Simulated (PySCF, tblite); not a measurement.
# C₄H₈O₂: Lewis adducts

What do calculations give for the Lewis adducts of C₄H₈O₂ (`CCC(=O)OC`)?

Programs: tblite 0.8.0 and PySCF 2.14.0, with routines of our own; each step states its level. All values are computed. Atoms count from 0.

### Step 1. The starting structure

14 atoms, charge 0, multiplicity 1; geometry from: start built from the parent or by distance geometry.

### Step 2. Geometry optimisation with GFN2-xTB

The job: settings as JSON, then the geometry in Å.

```
{"job": {"kind": "relax", "xc": "GFN2-xTB", "basis": "xTB"}, "charge": 0, "multiplicity": 1}
C     -2.201600     0.394800     0.376800
C     -1.116200    -0.248500    -0.438300
C      0.278300     0.076600     0.132400
O      0.480700     0.815600     1.073700
O      1.211700    -0.537000    -0.613600
C      2.540600    -0.277200    -0.202100
H     -2.193700     0.086000     1.417800
H     -3.182800     0.144800    -0.030100
H     -2.113400     1.484800     0.362800
H     -1.167100     0.076300    -1.450900
H     -1.237000    -1.348600    -0.389200
H      2.694600    -0.650200     0.826200
H      2.764900     0.796200    -0.241400
H      3.239700    -0.814600    -0.868500
```

Run with:

```console
$ OMP_NUM_THREADS=1 python redox_run.py task.json out
```

One launch serves the whole session: the jobs run in the order shown.

What it wrote:

```text
step      E/eV     max force
  0    -565.45572    1.640
  1    -565.51974    1.087
  2    -565.52838    0.705
  3    -565.53632    0.199
  4    -565.54039    0.159
  5    -565.54267    0.141
  6    -565.54410    0.095
  7    -565.54479    0.057
  8    -565.54527    0.057
  9    -565.54553    0.045
 10    -565.54565    0.025
 11    -565.54572    0.032
 12    -565.54581    0.039
 13    -565.54591    0.036
 14    -565.54600    0.023
 15    -565.54605    0.014
 16    -565.54607    0.012
 17    -565.54608    0.008
```

Step by step:

```tsv
step	energy from step 0 (eV)	largest force (eV/Å)
0	0.0000	1.6396
1	-0.0640	1.0869
2	-0.0727	0.7054
3	-0.0806	0.1987
4	-0.0847	0.1585
5	-0.0870	0.1408
6	-0.0884	0.0946
7	-0.0891	0.0566
8	-0.0895	0.0574
9	-0.0898	0.0448
10	-0.0899	0.0251
11	-0.0900	0.0320
12	-0.0901	0.0394
13	-0.0902	0.0364
14	-0.0903	0.0231
15	-0.0903	0.0142
16	-0.0903	0.0123
17	-0.0904	0.0081
```

Distances of close pairs at the start and the end, largest changes first:

```tsv
bond	before (Å)	after (Å)	change (Å)
C1–C2	1.541	1.511	-0.030
C1–H9	1.065	1.092	+0.028
C0–C1	1.502	1.522	+0.020
C5–H13	1.105	1.087	-0.018
C1–H10	1.108	1.092	-0.016
C2–O3	1.214	1.201	-0.013
C5–H11	1.105	1.092	-0.013
C0–H8	1.094	1.087	-0.007
```

The end geometry stands in the next job.

### Step 3. Harmonic vibrations with GFN2-xTB

The job: settings as JSON, then the geometry in Å.

```
{"job": {"kind": "ir", "xc": "GFN2-xTB", "basis": "xTB"}, "charge": 0, "multiplicity": 1}
C     -2.220935     0.406354     0.383692
C     -1.113135    -0.257405    -0.421730
C      0.255928     0.084169     0.119665
O      0.486351     0.796692     1.058604
O      1.213447    -0.522946    -0.599502
C      2.551921    -0.277563    -0.189896
H     -2.177920     0.082114     1.420048
H     -3.194074     0.149167    -0.026362
H     -2.103937     1.486624     0.364596
H     -1.146070     0.057904    -1.466885
H     -1.215361    -1.344438    -0.407981
H      2.706039    -0.632095     0.831342
H      2.769044     0.792047    -0.226154
H      3.187348    -0.821569    -0.883768
```

What it wrote:

```text
mode    cm-1     km/mol
  1       8.4      0.06
  2      62.7      0.13
  3     149.5      3.01
  4     188.9      2.08
  5     200.6      5.54
  6     298.4     16.82
  7     432.3      0.10
  8     566.9     11.17
  9     645.9      3.31
 10     815.2     35.25
 11     876.3     25.98
 12    1008.3     13.81
 13    1046.8      4.98
 14    1061.2      5.32
 15    1111.7      6.00
 16    1124.6      1.62
 17    1144.0    234.79
 18    1160.3    125.07
 19    1217.4      0.92
 20    1317.2     44.64
 21    1387.4      7.59
 22    1410.7      5.31
 23    1442.8      7.00
 24    1443.1     12.17
 25    1465.1      4.55
 26    1486.7      3.58
 27    1497.7      4.76
 28    1785.7    410.55
 29    2970.7     11.17
 30    2975.0     18.67
 31    2985.8      8.68
 32    2987.5     22.02
 33    3044.3     13.04
 34    3045.0     30.19
 35    3050.9     25.52
 36    3056.5     17.70
ZPE 301.888  H(298)-E 324.719  G(298)-E 217.642 kJ/mol  S 359.14 J/(mol K)
```

The strongest bands and the atoms that carry them (share of the mass-weighted mode):

```tsv
cm⁻¹	km/mol	atoms
815	35.2	H9 19 %, H10 19 %, C2 16 %, H6 15 %
876	26.0	O3 21 %, O4 21 %, C1 13 %, H7 12 %
1144	234.8	C2 35 %, O4 23 %, C5 14 %, H13 13 %
1160	125.1	O4 27 %, H13 19 %, C2 15 %, C5 10 %
1317	44.6	C1 36 %, H10 23 %, H9 23 %
1786	410.6	C2 63 %, O3 35 %
3045	30.2	H7 90 %
3051	25.5	H6 46 %, H8 45 %
```

### Step 4. Geometry optimisation at PBE0-D3(BJ)/ma-def2-SVP

Settings changed since step 3:

```diff
@@ -1,2 +1,2 @@
-{"job": {"kind": "ir", "xc": "GFN2-xTB", "basis": "xTB"}, "charge": 0, "multiplicity": 1}
+{"job": {"xc": "PBE0", "basis": "ma-def2-SVP", "d3": "d3bj", "grid": 1, "kind": "geom"}, "charge": 0, "multiplicity": 1}
 C     -2.220935     0.406354     0.383692
```

What it wrote:

```text
step   0  E = -307.14516748  max force = 0.013074
step   1  E = -307.14601372  max force = 0.002478
step   2  E = -307.14604514  max force = 0.001507
step   3  E = -307.14607264  max force = 0.000435
step   4  E = -307.14606695  max force = 0.000166
step   5  E = -307.14607060  max force = 0.000145
step   6  E = -307.14606949  max force = 0.000105
optimisation converged
```

It took 44 s on 1 thread of Arm Neoverse V2, shared host; peak memory 0.6 GiB.

Relaxation path:

```tsv
step	energy from step 0 (eV)	largest force component (eV/Å)
0	0.0000	0.6723
1	-0.0230	0.1274
2	-0.0239	0.0775
3	-0.0246	0.0224
4	-0.0245	0.0085
5	-0.0246	0.0075
6	-0.0245	0.0054
```

Close pairs (by a distance rule), those that changed most:

```tsv
bond	before (Å)	after (Å)	change (Å)
C0–H8	1.087	1.099	+0.013
C0–H7	1.087	1.100	+0.013
C0–H6	1.087	1.099	+0.013
C1–H10	1.092	1.103	+0.011
C1–H9	1.092	1.103	+0.011
C5–H13	1.087	1.096	+0.009
C5–H12	1.092	1.100	+0.008
C5–H11	1.092	1.100	+0.008
```

The end geometry stands in the next job.

```tsv
at the end point	value
rotational constants (GHz, main isotopes)	9.619, 2.151, 1.818
dipole moment (D)	1.79
```

### Step 5. Harmonic vibrations (C4H8O2): PBE0-D3(BJ)/ma-def2-SVP

The job: settings as JSON, then the geometry in Å.

```
{"job": {"xc": "PBE0", "basis": "ma-def2-SVP", "d3": "d3bj", "grid": 2, "kind": "hessian"}, "charge": 0, "multiplicity": 1}
C     -2.227530     0.431682     0.366412
C     -1.111182    -0.236500    -0.410999
C      0.259297     0.065951     0.133519
O      0.495924     0.738315     1.104961
O      1.216306    -0.514721    -0.602829
C      2.553209    -0.293813    -0.185974
H     -2.220053     0.118863     1.420242
H     -3.206190     0.174065    -0.063480
H     -2.122199     1.525974     0.352232
H     -1.116037     0.061402    -1.472814
H     -1.221748    -1.334020    -0.422397
H      2.711148    -0.665697     0.837107
H      2.797464     0.778605    -0.209495
H      3.188531    -0.842056    -0.891132
```

What it wrote:

```text
coarse grid: 11480 points
cycle   1  E = -306.9542930292  dE =  7.241e-01  |g| = 8.239e-01  |ddm| = 4.089e+00
cycle   2  E = -306.6474442353  dE =  3.068e-01  |g| = 1.514e+00  |ddm| = 2.785e+00
cycle   3  E = -307.0788040083  dE = -4.314e-01  |g| = 2.400e-01  |ddm| = 2.089e+00
cycle   4  E = -307.0895148382  dE = -1.071e-02  |g| = 7.348e-02  |ddm| = 3.027e-01
cycle   5  E = -307.0904056850  dE = -8.908e-04  |g| = 2.006e-02  |ddm| = 7.016e-02
cycle   6  E = -307.0904965602  dE = -9.088e-05  |g| = 4.362e-03  |ddm| = 2.325e-02
cycle   7  E = -307.0905008688  dE = -4.309e-06  |g| = 7.617e-04  |ddm| = 5.957e-03
final grid: 110224 points
cycle   8  E = -307.1460865537  dE = -1.635e-05  |g| = 1.205e-02  |ddm| = 6.347e-02
cycle   9  E = -307.1460501320  dE =  3.642e-05  |g| = 1.840e-02  |ddm| = 2.833e-02
cycle  10  E = -307.1461152184  dE = -6.509e-05  |g| = 2.066e-03  |ddm| = 1.806e-02
cycle  11  E = -307.1461160417  dE = -8.233e-07  |g| = 3.964e-04  |ddm| = 2.240e-03
cycle  12  E = -307.1461160706  dE = -2.883e-08  |g| = 1.164e-04  |ddm| = 4.875e-04
cycle  13  E = -307.1461160733  dE = -2.783e-09  |g| = 1.891e-05  |ddm| = 1.606e-04
cycle  14  E = -307.1461160734  dE = -7.560e-11  |g| = 5.303e-06  |ddm| = 3.219e-05
converged SCF energy = -307.1461160734

mode    cm-1
  1      41.4
  2     133.0
  3     161.7
  4     207.6
  5     225.7
  6     329.4
  7     454.6
  8     581.9
  9     672.5
 10     813.5
 11     885.6
 12    1015.5
 13    1056.4
 14    1096.7
 15    1129.3
 16    1173.4
 17    1200.9
 18    1259.7
 19    1265.4
 20    1386.6
 21    1412.0
 22    1430.9
 23    1458.9
 24    1461.6
 25    1465.3
 26    1473.9
 27    1479.2
 28    1858.7
 29    3068.0
 30    3071.1
 31    3072.9
 32    3118.6
 33    3165.5
 34    3168.4
 35    3171.4
 36    3203.5
ZPE 312.051  H(298)-E 333.819  G(298)-E 230.560 kJ/mol  S 346.33 J/(mol K)
```

Run time: 6.8 min. Hardware: 1 thread of Arm Neoverse V2, shared host; peak memory 2.1 GiB.

Zero-point energy 312.05 kJ/mol (xTB gave 301.89).

### Step 6. Single point (C₄H₈O₂): wB97X-D3(BJ)/ma-def2-TZVP

Geometry: PBE0-D3(BJ)/ma-def2-SVP.

Settings changed since step 5:

```diff
@@ -1,2 +1,2 @@
-{"job": {"xc": "PBE0", "basis": "ma-def2-SVP", "d3": "d3bj", "grid": 2, "kind": "hessian"}, "charge": 0, "multiplicity": 1}
+{"job": {"kind": "sp", "xc": "wB97X", "basis": "ma-def2-TZVP", "d3": "d3bj", "grid": 2}, "charge": 0, "multiplicity": 1}
 C     -2.227530     0.431682     0.366412
```

What it wrote:

```text
coarse grid: 11480 points
cycle   1  E = -307.7806730724  dE =  9.755e-01  |g| = 9.182e-01  |ddm| = 2.604e+00
cycle   2  E = -307.7106618965  dE =  7.001e-02  |g| = 1.185e+00  |ddm| = 1.432e+00
cycle   3  E = -307.9408995121  dE = -2.302e-01  |g| = 1.150e-01  |ddm| = 7.678e-01
cycle   4  E = -307.9426508224  dE = -1.751e-03  |g| = 6.411e-02  |ddm| = 1.026e-01
cycle   5  E = -307.9433514339  dE = -7.006e-04  |g| = 9.567e-03  |ddm| = 4.776e-02
cycle   6  E = -307.9433768194  dE = -2.539e-05  |g| = 3.467e-03  |ddm| = 1.530e-02
cycle   7  E = -307.9433809014  dE = -4.082e-06  |g| = 9.969e-04  |ddm| = 5.608e-03
final grid: 110224 points
cycle   8  E = -307.9364091971  dE = -5.341e-05  |g| = 6.579e-03  |ddm| = 5.010e-02
cycle   9  E = -307.9364088805  dE =  3.165e-07  |g| = 6.847e-03  |ddm| = 8.168e-03
cycle  10  E = -307.9364162244  dE = -7.344e-06  |g| = 4.668e-04  |ddm| = 3.459e-03
cycle  11  E = -307.9364162573  dE = -3.288e-08  |g| = 2.846e-04  |ddm| = 6.465e-04
cycle  12  E = -307.9364162720  dE = -1.470e-08  |g| = 8.265e-05  |ddm| = 2.651e-04
cycle  13  E = -307.9364162733  dE = -1.314e-09  |g| = 2.498e-05  |ddm| = 7.961e-05
converged SCF energy = -307.9364162733
```

Run time: 16 s. Hardware: 1 thread of Arm Neoverse V2, shared host; peak memory 1.1 GiB.

### Step 7. Relaxing the molecule with GFN2-xTB

This step treats C4H9O2−, `CC[C@H]([O-])OC`.

The job: settings as JSON, then the geometry in Å.

```
{"job": {"kind": "relax", "xc": "GFN2-xTB", "basis": "xTB"}, "charge": -1, "multiplicity": 1}
C     -2.211300     0.425600     0.361100
C     -1.121900    -0.227800    -0.434000
C      0.276700     0.058300     0.136700
O      0.493400     0.752900     1.084400
O      1.213100    -0.518600    -0.591500
C      2.542200    -0.295500    -0.194800
H     -2.219600     0.124700     1.409200
H     -3.194700     0.183100    -0.058500
H     -2.113200     1.519100     0.351000
H     -1.125400     0.058700    -1.467500
H     -1.228700    -1.338000    -0.429300
H      2.702700    -0.672400     0.837000
H      2.786300     0.780900    -0.192900
H      3.196000    -0.844000    -0.900000
H      0.155300    -0.766700     0.830000
```

What it wrote:

```text
step      E/eV     max force
  0    -580.20154   13.871
  1    -582.45534    5.590
  2    -583.08810    2.929
  3    -583.51941    2.650
  4    -583.61834    0.975
  5    -583.71135    0.948
  6    -583.75756    0.690
  7    -583.78666    0.547
  8    -583.81283    0.497
  9    -583.83257    0.478
 10    -583.84655    0.368
 11    -583.85456    0.182
 12    -583.85930    0.185
 13    -583.86279    0.242
 14    -583.86585    0.229
 15    -583.86805    0.141
 16    -583.86983    0.104
 17    -583.87155    0.123
 18    -583.87381    0.199
 19    -583.87719    0.245
 20    -583.88205    0.238
 21    -583.88806    0.221
 22    -583.89480    0.254
 23    -583.90209    0.310
 24    -583.90967    0.288
 25    -583.91717    0.199
 26    -583.92363    0.241
 27    -583.92940    0.267
 28    -583.93571    0.268
 29    -583.94226    0.394
 30    -583.95044    0.331
 31    -583.95926    0.277
 32    -583.96879    0.231
 33    -583.97098    0.169
 34    -583.97551    0.142
 35    -583.97760    0.200
 36    -583.97954    0.108
 37    -583.98131    0.093
 38    -583.98280    0.135
 39    -583.98418    0.146
 40    -583.98527    0.080
 41    -583.98592    0.066
 42    -583.98639    0.076
 43    -583.98686    0.084
 44    -583.98737    0.086
 45    -583.98784    0.062
 46    -583.98824    0.056
 47    -583.98859    0.069
 48    -583.98899    0.059
 49    -583.98941    0.053
 50    -583.98981    0.053
 51    -583.99017    0.070
 52    -583.99047    0.061
 53    -583.99073    0.040
 54    -583.99099    0.044
 55    -583.99129    0.059
 56    -583.99164    0.068
 57    -583.99201    0.054
 58    -583.99235    0.052
 59    -583.99269    0.046
 60    -583.99306    0.069
 61    -583.99343    0.065
 62    -583.99374    0.036
 63    -583.99397    0.036
 64    -583.99420    0.053
 65    -583.99444    0.057
 66    -583.99470    0.037
 67    -583.99493    0.055
 68    -583.99518    0.071
 69    -583.99547    0.067
 70    -583.99576    0.055
 71    -583.99598    0.030
 72    -583.99614    0.033
 73    -583.99628    0.051
 74    -583.99647    0.063
 75    -583.99674    0.061
 76    -583.99706    0.047
 77    -583.99740    0.046
 78    -583.99773    0.048
 79    -583.99806    0.056
 80    -583.99839    0.061
 81    -583.99868    0.051
 82    -583.99898    0.047
 83    -583.99924    0.045
 84    -583.99947    0.039
 85    -583.99968    0.037
 86    -583.99984    0.023
 87    -583.99993    0.020
 88    -584.00001    0.021
 89    -584.00010    0.022
 90    -584.00020    0.022
 91    -584.00032    0.034
 92    -584.00046    0.032
 93    -584.00068    0.038
 94    -584.00121    0.062
 95    -584.00200    0.090
 96    -584.00307    0.109
 97    -584.00453    0.115
 98    -584.00672    0.140
 99    -584.00511    0.401
100    -583.98820    0.716
101    -584.00997    0.067
102    -584.01133    0.071
103    -584.01354    0.086
104    -584.01419    0.102
105    -584.01499    0.068
106    -584.01536    0.088
107    -584.01572    0.039
108    -584.01597    0.037
109    -584.01634    0.032
110    -584.01658    0.036
111    -584.01670    0.026
112    -584.01681    0.042
113    -584.01694    0.033
114    -584.01708    0.054
115    -584.01718    0.029
116    -584.01730    0.030
117    -584.01741    0.023
118    -584.01748    0.020
119    -584.01754    0.016
120    -584.01758    0.015
121    -584.01760    0.009
```

The steps of the relaxation: (not every step is listed)

```tsv
step	energy from step 0 (eV)	largest force (eV/Å)
0	0.0000	13.8706
1	-2.2538	5.5904
2	-2.8866	2.9295
3	-3.3179	2.6504
4	-3.4168	0.9747
5	-3.5098	0.9478
6	-3.5560	0.6898
7	-3.5851	0.5471
8	-3.6113	0.4972
18	-3.6723	0.1989
28	-3.7342	0.2683
38	-3.7813	0.1347
48	-3.7874	0.0588
58	-3.7908	0.0520
68	-3.7936	0.0712
78	-3.7962	0.0478
88	-3.7985	0.0213
98	-3.8052	0.1398
108	-3.8144	0.0375
116	-3.8158	0.0305
117	-3.8159	0.0228
118	-3.8159	0.0199
119	-3.8160	0.0162
120	-3.8160	0.0151
121	-3.8161	0.0088
```

Close pairs (by a distance rule), those that changed most:

```tsv
bond	before (Å)	after (Å)	change (Å)
C2–O4	1.319	1.573	+0.254
C2–O3	1.195	1.267	+0.072
C2–H14	1.084	1.136	+0.051
C1–C2	1.537	1.568	+0.031
O4–C5	1.405	1.379	-0.026
C1–H10	1.115	1.093	-0.022
C0–C1	1.499	1.521	+0.022
C1–H9	1.072	1.093	+0.020
```

The final coordinates are the input of the step that follows.

### Step 8. Infrared spectrum with GFN2-xTB

The job: settings as JSON, then the geometry in Å.

```
{"job": {"kind": "ir", "xc": "GFN2-xTB", "basis": "xTB"}, "charge": -1, "multiplicity": 1}
C     -2.193465     0.425333     0.154494
C     -0.917680    -0.262905    -0.305284
C      0.217238    -0.069535     0.759459
O      0.619123     1.116372     0.951025
O      1.333042    -1.052757     0.245705
C      2.376328    -0.376952    -0.351637
H     -2.582757    -0.057448     1.050819
H     -2.968738     0.405923    -0.616539
H     -1.960603     1.459090     0.401082
H     -0.573264     0.184568    -1.240809
H     -1.083289    -1.331124    -0.466438
H      3.341827    -0.751231     0.020657
H      2.276680     0.691058    -0.087701
H      2.363423    -0.482680    -1.452780
H     -0.096942    -0.657347     1.678949
```

What it wrote:

```text
mode    cm-1     km/mol
  1      53.8     10.43
  2      85.5      3.81
  3     182.6      2.31
  4     223.9      2.45
  5     232.7      6.85
  6     341.5     10.15
  7     371.6     17.37
  8     456.2     59.63
  9     562.8    159.94
 10     701.8    111.65
 11     803.4     26.25
 12     865.7     59.60
 13    1020.1      1.82
 14    1064.9     94.56
 15    1081.2     60.29
 16    1089.2      7.74
 17    1139.0     37.98
 18    1155.8      4.92
 19    1235.6      1.38
 20    1249.8     35.58
 21    1292.3     11.19
 22    1340.0     31.80
 23    1367.9     48.58
 24    1385.5      2.37
 25    1448.4    406.53
 26    1476.5      2.98
 27    1487.1      2.24
 28    1502.5      2.99
 29    1507.2     27.12
 30    1515.9      3.30
 31    2386.4    437.77
 32    2756.1    191.71
 33    2798.2     32.34
 34    2847.0    200.74
 35    2937.4    117.92
 36    2943.1    110.58
 37    2963.4     80.12
 38    2997.4     96.45
 39    3027.4     32.90
ZPE 322.375  H(298)-E 345.069  G(298)-E 240.311 kJ/mol  S 351.36 J/(mol K)
```

Which atoms move in the most intense modes:

```tsv
cm⁻¹	km/mol	atoms
563	159.9	O4 33 %, C2 26 %, O3 12 %
702	111.7	C2 58 %, O3 15 %
1448	406.5	C2 46 %, O3 20 %
2386	437.8	H14 95 %
2756	191.7	H13 84 %
2847	200.7	H11 85 %
2937	117.9	H7 86 %
2943	110.6	H10 77 %, H9 11 %
```

### Step 9. Relaxing the molecule at PBE0-D3(BJ)/ma-def2-SVP

This step treats C₄H₉O₂−, `CC[C@H]([O-])OC`.

Settings changed since step 8:

```diff
@@ -1,2 +1,2 @@
-{"job": {"kind": "ir", "xc": "GFN2-xTB", "basis": "xTB"}, "charge": -1, "multiplicity": 1}
+{"job": {"xc": "PBE0", "basis": "ma-def2-SVP", "d3": "d3bj", "grid": 1, "kind": "geom"}, "charge": -1, "multiplicity": 1}
 C     -2.193465     0.425333     0.154494
```

What it wrote:

```text
step   0  E = -307.72967651  max force = 0.022149
step   1  E = -307.73187448  max force = 0.002274
step   2  E = -307.73202336  max force = 0.001032
step   3  E = -307.73211438  max force = 0.000708
step   4  E = -307.73213973  max force = 0.000623
step   5  E = -307.73215749  max force = 0.000495
step   6  E = -307.73213529  max force = 0.000486
step   7  E = -307.73214173  max force = 0.000328
step   8  E = -307.73214275  max force = 0.000280
step   9  E = -307.73213887  max force = 0.000133
step  10  E = -307.73214269  max force = 0.000093
step  11  E = -307.73214216  max force = 0.000055
optimisation converged
```

Run time: 84 s. Hardware: 1 thread of Arm Neoverse V2, shared host; peak memory 0.65 GiB.

The steps of the relaxation:

```tsv
step	energy from step 0 (eV)	largest force component (eV/Å)
0	0.0000	1.1389
1	-0.0598	0.1169
2	-0.0639	0.0531
3	-0.0663	0.0364
4	-0.0670	0.0320
5	-0.0675	0.0255
6	-0.0669	0.0250
7	-0.0671	0.0169
8	-0.0671	0.0144
9	-0.0670	0.0068
10	-0.0671	0.0048
11	-0.0671	0.0028
```

Close pairs (by a distance rule), those that changed most:

```tsv
bond	before (Å)	after (Å)	change (Å)
C2–O4	1.573	1.533	-0.040
C2–O3	1.267	1.288	+0.021
C1–C2	1.568	1.550	-0.018
C0–H6	1.090	1.105	+0.015
C0–H8	1.088	1.102	+0.014
C1–H10	1.093	1.106	+0.013
C1–H9	1.093	1.106	+0.013
C0–H7	1.094	1.105	+0.011
```

The final coordinates are the input of the step that follows.

```tsv
at the end point	value
point group (found at 0.08 Å tolerance)	C1
rotational constants (GHz, main isotopes)	7.025, 2.212, 1.949
```

[end of part 1 of 3]
